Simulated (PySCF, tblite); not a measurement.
# C₄H₁₂SeSi: geometry, infrared bands and NMR shifts

What infrared bands and NMR shifts should C₄H₁₂SeSi (`CC[SiH2][C@H](C)[SeH]`) show?

The runs use tblite 0.8.0 and PySCF 2.14.0, with density-fitted response routines of our own; the level of theory stands in each step. All values are computed, except where a source is named. Atoms count from 0, in the outputs and in this text.

### 1 The molecule as given

18 atoms, charge 0, multiplicity 1; geometry from: force field or distance geometry start.

Bonds of the start (Å): C0–C1 1.50, C1–Si2 1.86, Si2–C3 1.86, C3–C4 1.50, C3–Se5 1.95, C0–H6 1.10, C0–H7 1.12, C0–H8 1.12, C1–H9 1.12, C1–H10 1.11, Si2–H11 1.48, Si2–H12 1.47, C3–H13 1.11, C4–H14 1.13, C4–H15 1.10, C4–H16 1.12, Se5–H17 1.54.

### 2 Optimising the geometry with GFN2-xTB

Job settings and geometry (Å):

```
{"job": {"kind": "relax", "xc": "GFN2-xTB", "basis": "xTB"}, "charge": 0, "multiplicity": 1}
C      2.563800     0.276200    -0.415300
C      1.615700    -0.350200     0.567000
Si     0.069400    -0.854500    -0.345600
C     -1.346900    -0.134200     0.626900
C     -2.650500    -0.105100    -0.107300
Se    -0.893400     1.723400     0.994400
H      3.494000     0.601600     0.073300
H      2.071000     1.198100    -0.821200
H      2.760200    -0.480800    -1.213000
H      1.358500     0.352600     1.405900
H      2.111000    -1.230600     1.032200
H      0.156400    -0.270500    -1.701200
H      0.031100    -2.326200    -0.388500
H     -1.465900    -0.706700     1.565300
H     -3.217100     0.783200     0.289800
H     -3.244300    -1.024200    -0.026100
H     -2.414600     0.120500    -1.177900
H     -1.007100     2.433700    -0.370400
```

Launch:

```sh
$ OMP_NUM_THREADS=1 python probes_run.py task.json out
```

The driver reads the jobs from task.json and runs them one after another.

**Question.** This job is followed by: GFN2-xTB harmonic vibrations, gas phase; GIAO PBE0/pcSseg-1 NMR shielding, non-relativistic, gas phase. What will the session give for the following? strongest single infrared mode (GFN2-xTB); zero-point energy (GFN2-xTB); 13C shifts against TMS (PBE0/pcSseg-1); 1H shifts against TMS (PBE0/pcSseg-1, means over atoms taken as alike); 29Si shifts against TMS (PBE0/pcSseg-1); 77Se shifts against Me2Se (PBE0/pcSseg-1).

**Answer**, as computed:

```
                                                              quantity                                               value
                             strongest single infrared mode (GFN2-xTB)                               2032 cm⁻¹, 400 km/mol
                                          zero-point energy (GFN2-xTB)                                       89.5 kcal/mol
                                13C shifts against TMS (PBE0/pcSseg-1)                           27.4, 25.1, 10.5, 7.5 ppm
1H shifts against TMS (PBE0/pcSseg-1, means over atoms taken as alike)  4.35, 3.76, 1.65, 1.62, 1.59, 1.52, 1.14, 0.79 ppm
                               29Si shifts against TMS (PBE0/pcSseg-1)                                           -19.4 ppm
                             77Se shifts against Me2Se (PBE0/pcSseg-1)                                              57 ppm
```

**Reading.** The optimisation took 212 steps and gained 0.682 eV; among the close pairs (by a distance rule), Se5–H17 changed most, from 1.543 to 1.448 Å. No mode is imaginary among the 48: a minimum at this level. The strongest single mode, at 2032 cm⁻¹, moves mainly H17. GFN2-xTB is a fitted tight-binding method: band positions and strengths are rough. Its intensities can rank the bands wrongly. At PBE0/pcSseg-1: Shielding is most anisotropic at Se5 (span 976 ppm, paramagnetic term -1298 ppm). Spin-orbit coupling is left out, which matters for shieldings and couplings at and beside the heavy atoms.

Wall time with 18 atoms in the input: PBE0/pcSseg-1 NMR shielding in PySCF, 58 s, on one thread of Arm Neoverse N1. The hosts were shared with other jobs.
